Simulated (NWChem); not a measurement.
Species: CBr3F; SMILES FC(Br)(Br)Br

Results from NWChem. Geometry: optimised at PBE0/def2-SVP.

For level B3LYP/def2-TZVPD:

highest occupied level (eV): -8.06
orbital gap (eV): 5.50

Question: Estimate the same quantities for level BLYP/def2-TZVPD.

Answer: 
| Item | Value |
|---|---|
| highest occupied level (eV) | -6.86 |
| orbital gap (eV) | 3.74 |
